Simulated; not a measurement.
# AlFHI: energies and forces away from the minimum

An exercise on one series of results from a longer session: the logs are not shown, and one member is left open.

Method: single points with forces in def2-TZVPP; program: unnamed code, Gaussian basis.

Levels: PBE-D4, r2SCAN-D4, PBE0-D4, wB97M-V, Hartree-Fock, MP2, CCSD, CCSD(T). Each coordinate is moved by a Gaussian draw of the width named (0.7 of it for atoms other than hydrogen): 0.06, 0.12, 0.04, 0.09 Å.

Cores are frozen in the correlated methods. Filled d shells of the heavier atoms are correlated. Core potentials replace the inner electrons past krypton, and spin-orbit coupling is left out.

6 further runs of the same task are left out: 6 set aside as unsound or not needed.

### Where the work starts

4 atoms, charge 0, spin multiplicity 1.

Atoms are counted from 1 here; the program's logs count them from 0.

Bond lengths: F1–Al2 1.642 Å, Al2–I3 2.504 Å, Al2–H4 1.506 Å. Angles: F1–Al2–I3 125.0°, F1–Al2–H4 114.0°, I3–Al2–H4 121.0°.

Coordinates:

| atom | x (Å) | y (Å) | z (Å) |
| --- | --- | --- | --- |
| F1 | -1.3884 | -0.1417 | 1.0593 |
| Al2 | -0.1789 | 0.0772 | -0.0292 |
| I3 | 2.1421 | -0.8343 | 0.1978 |
| H4 | -0.5749 | 0.8988 | -1.2279 |

Set-up of the first run:

relax/in.yaml reads:

```yaml
crystal:
  periodic: [false, false, false]
  atoms:
    - {symbol: F, position_ang: [-1.388360, -0.141670, 1.059270]}
    - {symbol: Al, position_ang: [-0.178860, 0.077210, -0.029190]}
    - {symbol: I, position_ang: [2.142140, -0.834340, 0.197770]}
    - {symbol: H, position_ang: [-0.574920, 0.898800, -1.227850]}
basis:
  gaussian: {orbitals: def2-TZVP}
hamiltonian: {xc: pbe0, dispersion: d4}
relax: {f_tol: 0.005, max_steps: 200}
```

The command line of these runs was not kept.

Steps of the session up to this table: Finding the minimum; The minimum at every level; Structure 1, width 0.06 Å; Structure 2, width 0.12 Å; Structure 3, width 0.04 Å; Structure 4, width 0.09 Å.

One table of the session follows, with a row left open; its other results are not shown here.

```
   method  RMS force component (eV/Å)  angle to CCSD(T) forces (°)  dipole (D)
   PBE-D4                       0.567                         18.9        1.51
r2SCAN-D4                       0.584                          2.3        1.58
  PBE0-D4                       0.603                          3.4        1.65
  wB97M-V                           ?                            ?           ?
  CCSD(T)                       0.583                    reference        1.63
```

**Question.** Estimate the row for wB97M-V.

**Answer.** RMS force component (eV/Å): 0.537; angle to CCSD(T) forces (°): 4.5; dipole (D): 1.69. In the column «RMS force component (eV/Å)» it is the lowest.

Cost: 57 timed runs behind this (inputs of 4 atoms) needed 0.6 to 93 s of wall time each (median 1.6 s), on 2 threads (processor not recorded). Among them: PBE-D4/def2-TZVPP (11 runs), 0.6 to 1.1 s each; PBE0-D4/def2-TZVPP (11 runs), 0.95 to 2.1 s each; r2SCAN-D4/def2-TZVPP (11 runs), 1.2 to 1.8 s each; wB97M-V/def2-TZVPP (11 runs), 2.7 to 3.9 s each; PBE0-D4/def2-TZVP relaxation, 8.5 s; CCSD(T)/def2-TZVPP (11 runs), 5.5 to 93 s each. The times give a sense of scale, and aren't a controlled comparison. The program was a development build.
